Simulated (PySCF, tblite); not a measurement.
**C3H4Br radical: geometry, infrared bands and EPR parameters**

What infrared bands and EPR parameters should C3H4Br radical (`[H]/[C]=C\CBr`) show?

Computed with tblite 0.8.0 and PySCF 2.14.0, with density-fitted response routines of our own, on a single molecule in the gas phase. Atoms are numbered from 0 throughout.

## 1. The starting structure

8 atoms, charge 0, multiplicity 2; geometry from: force field or distance geometry start.

Bonds of the start (Å): C0–C1 1.31, C1–C2 1.46, C2–Br3 1.96, C0–H4 1.07, C1–H5 1.09, C2–H6 1.11, C2–H7 1.11.

## 2. Optimising the geometry with GFN2-xTB

What the job is given:

```
{"job": {"kind": "relax", "xc": "GFN2-xTB", "basis": "xTB"}, "charge": 0, "multiplicity": 2}
C      1.587500     0.330000    -0.325100
C      0.587600     0.116100     0.501600
C     -0.720700    -0.331500     0.026500
Br    -1.859700     1.220300    -0.324600
H      1.545600     0.226100    -1.390900
H      0.736900     0.250200     1.575000
H     -0.689400    -0.881700    -0.934700
H     -1.178800    -0.920000     0.847600
```

On the command line:

```console
$ OMP_NUM_THREADS=1 python probes_run.py task.json out
```

The driver reads the jobs from task.json and runs them one after another.

**Question.** This job is followed by: GFN2-xTB harmonic vibrations, gas phase; UKS B3LYP, def2-TZVP-core on Br, pcH-1 on C H, non-relativistic, mean-field spin-orbit, GIAO. What will the session give for the following? strongest single infrared mode (GFN2-xTB); zero-point energy (GFN2-xTB); g(iso) (B3LYP); ⟨S²⟩; largest a(iso) (averaged by class); potential on the surface of density 0.002 e/bohr³, 1st and 99th percentile.

As calculated:

```
                                                                  quantity                 value
                                 strongest single infrared mode (GFN2-xTB)   704 cm⁻¹, 75 km/mol
                                              zero-point energy (GFN2-xTB)         34.5 kcal/mol
                                                            g(iso) (B3LYP)               2.00371
                                                                      ⟨S²⟩    0.759 (exact 0.75)
                                        largest a(iso) (averaged by class)  13C on C0, 311.7 MHz
potential on the surface of density 0.002 e/bohr³, 1st and 99th percentile    -0.65 V and 1.34 V
```

**Reading.** The optimisation took 46 steps and gained 0.183 eV; among the close pairs (by a distance rule), C1–C2 changed most, from 1.462 to 1.513 Å. All 18 modes are real, so the xTB geometry is a minimum. The strongest single mode, at 704 cm⁻¹, moves mainly H4. Unscaled tight-binding wavenumbers are off by several per cent, some by more. Its intensities can rank the bands wrongly. Most of the unpaired spin sits on C0 (1.04 e). The isotropic g lies 1.4 ppt above the free-electron value. The hyperfine terms hold no scalar relativity, which the heavier nuclei need. These values are for one conformer; the search (at its own cheap level) found 1 more, at 0.68 kcal/mol, and measured spectra average over such forms.

Wall times with 8 atoms in the input: PySCF, 85 s, on one thread of Arm Neoverse N1. The hosts were shared, so the times are rough.
